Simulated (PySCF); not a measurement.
# propylene carbonate (C4H6O3): runs on many settings, part 2 of 2

PySCF 2.14.0. Atoms count from 0. The steps go on from the part before.

### 5 Indirect couplings: PBE0/aug-cc-pVDZ

Job settings and geometry (Å):

```
{"job": {"kind": "j", "xc": "PBE0", "basis": "aug-cc-pVDZ", "scf": {"damp": 0.2}}, "charge": 0, "multiplicity": 1}
C      1.505616     0.282334     0.523263
C      0.402380     0.034268    -0.496538
C     -0.575001    -1.089993    -0.084808
O     -1.800145    -0.420787     0.134073
C     -1.687816     0.882372    -0.181696
O     -2.572782     1.666998    -0.109538
O     -0.444970     1.171876    -0.593757
H      2.160794    -0.582638     0.573694
H      2.085204     1.152481     0.228153
H      1.076950     0.468469     1.505304
H      0.833837    -0.140711    -1.488190
H     -0.715778    -1.839056    -0.869347
H     -0.272676    -1.585128     0.841659
```

Method: PBE0/aug-cc-pVDZ indirect spin-spin coupling, non-relativistic, gas phase.

Standard output:

```text
damping 0.20 in the first 6 cycles
final grid: 110688 points
cycle   1  E = -381.1755286267  dE =  1.413e+00  |g| = 9.786e-01  |ddm| = 8.363e+00
cycle   2  E = -381.1127569026  dE =  6.277e-02  |g| = 1.156e+00  |ddm| = 2.679e+00
cycle   3  E = -381.0596286220  dE =  5.313e-02  |g| = 1.271e+00  |ddm| = 2.958e+00
cycle   4  E = -380.7507718933  dE =  3.089e-01  |g| = 1.767e+00  |ddm| = 3.543e+00
cycle   5  E = -380.6308810747  dE =  1.199e-01  |g| = 1.956e+00  |ddm| = 4.383e+00
cycle   6  E = -376.4322050918  dE =  4.199e+00  |g| = 4.447e+00  |ddm| = 8.144e+00
cycle   7  E = -345.6508821782  dE =  3.078e+01  |g| = 1.114e+01  |ddm| = 6.405e+01
cycle   8  E = -379.6279243766  dE = -3.398e+01  |g| = 3.008e+00  |ddm| = 6.319e+01
cycle   9  E = -381.0243213763  dE = -1.396e+00  |g| = 1.250e+00  |ddm| = 5.100e+00
cycle  10  E = -381.3152915425  dE = -2.910e-01  |g| = 4.681e-01  |ddm| = 2.207e+00
cycle  11  E = -381.3544439295  dE = -3.915e-02  |g| = 1.348e-01  |ddm| = 8.092e-01
cycle  12  E = -381.3575563069  dE = -3.112e-03  |g| = 6.085e-02  |ddm| = 3.276e-01
cycle  13  E = -381.3582806731  dE = -7.244e-04  |g| = 1.361e-02  |ddm| = 1.213e-01
cycle  14  E = -381.3583185057  dE = -3.783e-05  |g| = 3.711e-03  |ddm| = 2.225e-02
cycle  15  E = -381.3583205050  dE = -1.999e-06  |g| = 1.917e-03  |ddm| = 6.276e-03
cycle  16  E = -381.3583211688  dE = -6.638e-07  |g| = 4.486e-04  |ddm| = 2.819e-03
cycle  17  E = -381.3583212127  dE = -4.387e-08  |g| = 7.457e-05  |ddm| = 8.169e-04
cycle  18  E = -381.3583212140  dE = -1.293e-09  |g| = 2.210e-05  |ddm| = 1.984e-04
cycle  19  E = -381.3583212141  dE = -9.823e-11  |g| = 9.745e-06  |ddm| = 5.742e-05
converged SCF energy = -381.3583212141

Indirect spin-spin couplings (Hz)
  i      j    bonds     total        FC       PSO       DSO        SD
  0 C    1 C    1     89.951    90.426    -0.723     0.248         -
  0 C    2 C    2     -4.790    -4.684    -0.134     0.029         -
  0 C    3 O    3      0.057     0.027     0.005     0.025         -
  0 C    4 C    3      1.460     1.455     0.032    -0.028         -
  0 C    6 O    2     -3.366    -3.463     0.114    -0.018         -
  0 C    7 H    1    141.082   139.451     0.913     0.718         -
  0 C    8 H    1    143.633   142.096     0.820     0.717         -
  0 C    9 H    1    146.493   144.925     0.799     0.770         -
  0 C   10 H    2     -0.782    -0.622    -0.033    -0.127         -
  0 C   11 H    3      3.955     4.078     0.200    -0.323         -
  0 C   12 H    3      4.549     4.466    -0.119     0.202         -
  1 C    2 C    1     86.058    85.967    -0.212     0.303         -
  1 C    3 O    2     -0.321    -0.559     0.256    -0.019         -
  1 C    4 C    2     -1.013    -0.818    -0.244     0.049         -
  1 C    5 O    3      0.306     0.028     0.206     0.072         -
  1 C    6 O    1      9.898    10.340    -0.268    -0.174         -
  1 C    7 H    2     -1.527    -1.559     0.020     0.012         -
  1 C    8 H    2     -6.181    -6.087    -0.094    -0.000         -
  1 C    9 H    2     -5.742    -5.654    -0.103     0.015         -
  1 C   10 H    1    150.306   149.395    -0.327     1.238         -
  1 C   11 H    2     -4.135    -4.063    -0.086     0.014         -
  1 C   12 H    2     -4.736    -4.744    -0.023     0.030         -
  2 C    3 O    1      9.822    10.582    -0.604    -0.156         -
  2 C    4 C    2     -3.265    -3.064    -0.237     0.037         -
  2 C    5 O    3      0.263    -0.006     0.192     0.077         -
  2 C    6 O    2     -0.222    -0.470     0.263    -0.016         -
  2 C    7 H    3      1.146     1.119    -0.054     0.081         -
  2 C    8 H    3      7.696     7.840     0.241    -0.385         -
  2 C    9 H    3      2.350     2.385    -0.165     0.130         -
  2 C   10 H    2     -3.283    -3.206    -0.078     0.001         -
  2 C   11 H    1    142.011   141.121    -0.168     1.059         -
  2 C   12 H    1    142.601   141.739    -0.228     1.090         -
  3 O    4 C    1      9.238     4.894     4.564    -0.220         -
  3 O   10 H    3      0.104    -0.019    -0.082     0.205         -
  3 O   11 H    2     -3.581    -3.249    -0.366     0.033         -
  3 O   12 H    2     -4.184    -3.792    -0.413     0.021         -
  4 C    5 O    1     -1.570    -8.986     7.569    -0.153         -
  4 C    6 O    1      9.038     4.667     4.594    -0.224         -
  4 C    8 H    4     -0.285    -0.237     0.174    -0.222         -
  4 C   10 H    3      3.634     3.822     0.130    -0.318         -
  4 C   11 H    3      2.167     2.349     0.097    -0.279         -
  4 C   12 H    3      3.615     3.803     0.139    -0.328         -
  6 O    7 H    3     -7.056    -7.261    -0.020     0.224         -
  6 O    8 H    3     -1.011    -0.855    -0.073    -0.082         -
  6 O    9 H    3     -1.142    -1.133     0.046    -0.055         -
  6 O   10 H    2     -4.891    -4.628    -0.249    -0.014         -
  6 O   11 H    3      0.139     0.060    -0.095     0.175         -
  6 O   12 H    3      0.326     0.212    -0.101     0.215         -
  7 H    8 H    2    -13.440   -12.929     2.097    -2.608         -
  7 H    9 H    2    -13.198   -12.718     2.011    -2.491         -
  7 H   10 H    3      1.683     1.687     0.264    -0.268         -
  7 H   11 H    4     -0.383    -0.246     0.391    -0.528         -
  7 H   12 H    4      0.164    -0.154    -0.721     1.040         -
  8 H    9 H    2    -13.159   -12.711     1.933    -2.381         -
  8 H   10 H    3      2.549     2.583     0.226    -0.260         -
  8 H   11 H    4      0.165     0.622     1.222    -1.678         -
  9 H   10 H    3      8.746     9.615     1.863    -2.732         -
  9 H   11 H    4     -0.509    -0.058     1.137    -1.589         -
 10 H   11 H    3      6.205     5.934    -0.380     0.651         -
 10 H   12 H    3      2.876     3.469     1.298    -1.890         -
 11 H   12 H    2     -8.179    -7.700     1.546    -2.025         -
```

Wall time 58 s (1 thread of Intel Xeon Platinum 8259CL at 2.50GHz, shared host); peak memory 0.92 GiB.

The basis is not made for couplings: without tight functions at the nuclei these values are rough.

In short: J(C1,H10) 150.3 Hz, J(C0,H7) 143.7 Hz, J(C2,H12) 142.6 Hz (means over like pairs).

### 6 Excited states and response: PBE0/pcseg-1

The job, as its differences from that of step 5:

```diff
@@ -1,2 +1,2 @@
-{"job": {"kind": "j", "xc": "PBE0", "basis": "aug-cc-pVDZ", "scf": {"damp": 0.2}}, "charge": 0, "multiplicity": 1}
+{"job": {"kind": "uv", "xc": "PBE0", "basis": "pcseg-1", "nstates": 6, "ntriplets": 2, "tda": false, "scf": {"level_shift": 2.0, "max_cycle": 51}}, "charge": 0, "multiplicity": 1}
 C      1.505616     0.282334     0.523263
```

Level: TDDFT PBE0/pcseg-1, vertical, gas phase, core orbitals frozen in the response.

Standard output (excerpt; [...] marks lines left out):

```text
final grid: 110688 points
cycle   1  E = -380.5755938334  dE =  1.865e+00  |g| = 1.647e+00  |ddm| = 3.405e+00
cycle   2  E = -381.1103720939  dE = -5.348e-01  |g| = 5.419e-01  |ddm| = 8.072e-01
cycle   3  E = -381.1751107114  dE = -6.474e-02  |g| = 3.354e-01  |ddm| = 2.669e-01
cycle   4  E = -381.2004829440  dE = -2.537e-02  |g| = 2.291e-01  |ddm| = 1.807e-01
cycle   5  E = -381.2126472362  dE = -1.216e-02  |g| = 1.620e-01  |ddm| = 1.312e-01
cycle   6  E = -381.2186845131  dE = -6.037e-03  |g| = 1.177e-01  |ddm| = 9.629e-02
cycle   7  E = -381.2217750614  dE = -3.091e-03  |g| = 8.865e-02  |ddm| = 7.248e-02
cycle   8  E = -381.2234685390  dE = -1.693e-03  |g| = 6.860e-02  |ddm| = 5.441e-02
cycle   9  E = -381.2244481892  dE = -9.797e-04  |g| = 5.397e-02  |ddm| = 4.171e-02
cycle  10  E = -381.2250371604  dE = -5.890e-04  |g| = 4.270e-02  |ddm| = 3.272e-02
[... 29 cycles left out ...]
cycle  40  E = -381.2259829484  dE = -3.712e-09  |g| = 1.435e-04  |ddm| = 6.566e-05
cycle  41  E = -381.2259829509  dE = -2.578e-09  |g| = 1.201e-04  |ddm| = 5.474e-05
cycle  42  E = -381.2259829527  dE = -1.794e-09  |g| = 1.010e-04  |ddm| = 4.573e-05
cycle  43  E = -381.2259829540  dE = -1.261e-09  |g| = 8.495e-05  |ddm| = 3.819e-05
cycle  44  E = -381.2259829549  dE = -8.902e-10  |g| = 7.143e-05  |ddm| = 3.197e-05
cycle  45  E = -381.2259829555  dE = -6.307e-10  |g| = 6.017e-05  |ddm| = 2.685e-05
cycle  46  E = -381.2259829560  dE = -4.463e-10  |g| = 5.052e-05  |ddm| = 2.245e-05
cycle  47  E = -381.2259829563  dE = -3.126e-10  |g| = 4.241e-05  |ddm| = 1.881e-05
cycle  48  E = -381.2259829565  dE = -2.236e-10  |g| = 3.555e-05  |ddm| = 1.572e-05
cycle  49  E = -381.2259829567  dE = -1.540e-10  |g| = 2.979e-05  |ddm| = 1.317e-05
level shift removed, Fock matrix diagonalised once more
converged SCF energy = -381.2259829567

Static polarisability (au): isotropic 48.295, principal 39.134 45.795 59.957

Singlet excitations
state   eV       nm        f      main configurations
  1   7.3030    169.8   0.00004   H->L+1 0.80, H->L 0.13
  2   8.5325    145.3   0.01000   H-2->L 0.59, H->L 0.29
  3   8.5789    144.5   0.01247   H->L 0.50, H-2->L 0.30, H->L+1 0.09
  4   8.7088    142.4   0.03056   H-1->L 0.80, H-1->L+2 0.09
  5   8.8680    139.8   0.03968   H-2->L+1 0.69, H-2->L+2 0.18
  6   9.0601    136.8   0.01269   H->L+2 0.71

Triplet excitations (Tamm-Dancoff, eV): 6.7829 6.8777
```

It took 46 s on 1 thread of Intel Xeon Platinum 8259CL at 2.50GHz, shared host; peak memory 0.59 GiB.

Despite a large level shift, the SCF converged in 49 cycles.

Frontier orbitals and where they lie:

```csv
orbital,eV,atoms
HOMO−3,-10.45,"C1 21 %, C2 21 %, O3 17 %"
HOMO−2,-9.04,"O3 29 %, O6 28 %, C0 8 %"
HOMO−1,-8.91,"O5 50 %, O3 18 %, O6 17 %"
HOMO,-8.59,"O5 78 %, C4 8 %, O6 5 %"
LUMO,0.91,"H10 23 %, H11 21 %, H7 9 %"
LUMO+1,1.25,"C4 42 %, O5 21 %, O6 8 %"
LUMO+2,1.68,"C2 27 %, C1 16 %, H7 14 %"
```

With each of the 6 states as a Gaussian band of 0.4 eV half-width at 1/e, the curve within the window shown has maxima at 141 nm (ε 3,700) L/(mol cm). Beyond the last state computed it falls off for lack of states. The curve at chosen wavelengths:

| nm | ε (L/mol/cm) |
| --- | --- |
| 132 | 750 |
| 134 | 1475 |
| 136 | 2377 |
| 138 | 3203 |
| 140 | 3669 |
| 142 | 3620 |
| 144 | 3113 |
| 147 | 1955 |
| 149 | 1236 |
| 151 | 700 |
| 153 | 356 |
| 155 | 164 |
| 157 | 69 |
| 159 | 27 |
| 161 | 10 |
| 163 | 4 |
| 165 | 2 |
| 167 | 2 |
| 169 | 2 |
| 172 | 2 |
| 174 | 1 |
| 176 | 1 |
| 178 | 1 |
| 180 | 1 |
| 182 | 0 |
| 184 | 0 |

Further results of this job:

```csv
property,computed
dipole moment (D),5.80
polarisability (Å³),7.16
HOMO–LUMO gap (eV),9.49
−ε(HOMO) (eV),8.59
```

### 7 Comparing the runs: spin-spin couplings

Couplings (Hz), each a mean over the pairs like the one named, with basis size and wall time:

```csv
run,C1–H10,C2–H12,C2–H11,C0–H7,C0–C1,C1–C2,O3–C4,functions,time
KT3/def2-SVPD,203.2,199.7,200.2,165.8,72.8,57.9,31.6,197,43 s
PBE0/aug-cc-pVDZ,150.3,142.6,142.0,143.7,90.0,86.1,9.2,215,58 s
```

### 8 Run by run: NMR shifts

Shifts (ppm) of some atoms, chosen among heavy atoms and hydrogens apart, with basis size and wall time:

```csv
run,C4,C1,H10,H11,O5,O6,O3,functions,time
CAM-B3LYP/pcSseg-1,162.5,74.7,4.63,4.56,308.7,170.9,147.7,149,40 s
wB97X-D/pcSseg-1,159.9,73.5,4.59,4.52,297.0,164.4,142.2,149,30 s
```

### 9 What came out

This closing draws on all 2 parts.

```
                                                                   quantity                        value
                              largest coupling of the table (KT3/def2-SVPD)     ¹J(C,H) C1–H10, 203.2 Hz
                                ¹³C shifts against TMS (CAM-B3LYP/pcSseg-1)  162.5, 74.7, 73.3, 25.2 ppm
¹H shifts against TMS (CAM-B3LYP/pcSseg-1, means over atoms taken as alike)   4.63, 4.56, 3.99, 1.40 ppm
                                ¹⁷O shifts against H2O (CAM-B3LYP/pcSseg-1)      308.7, 170.9, 147.7 ppm
                                              lowest singlet (PBE0/pcseg-1)  7.30 eV (170 nm), f = 0.000
                                   brightest single state of those computed  state 5, 8.87 eV, f = 0.040
                                                             lowest triplet                      6.78 eV
                                   range of J(C1,H10), mean over like pairs            150.3 to 203.2 Hz
                                                   range of the shift of O5           297.0 to 308.7 ppm
```

What this shows: Single values in the summary come from the first sound run of each kind (KT3/def2-SVPD; CAM-B3LYP/pcSseg-1; PBE0/pcseg-1), which need not be the best level. Of the pairs tabulated at KT3/def2-SVPD, C1–H10 couples most strongly (203.2 Hz; Fermi contact 202.3 Hz). Couplings across rotatable bonds belong to this one conformer; where others are populated, the observed values are averages. The most deshielded hydrogen is H10 (hydrogen on an sp3 CH bonded to O), at 4.63 ppm: its carbon carries O, which withdraws density. The lowest singlet, at 7.30 eV, is HOMO→LUMO+1 0.80, HOMO→LUMO 0.13 and is dark; of the 6 states computed, the strongest absorption comes from state 5 at 8.87 eV. The lowest triplet lies 0.52 eV below the lowest singlet (triplets in Tamm-Dancoff, singlets in full TDDFT). At PBE0/pcseg-1, states above −ε(HOMO) (8.59 eV) lie where TDDFT describes them poorly and they hang on the basis; the brightest is among them. The basis of PBE0/pcseg-1 has no diffuse functions, so Rydberg states are missing and the high states are unreliable. The coupling C1–H10, as a mean over pairs of its kind, runs from 150.3 Hz (PBE0/aug-cc-pVDZ) to 203.2 Hz (KT3/def2-SVPD). Couplings from bases without tight functions are rough.
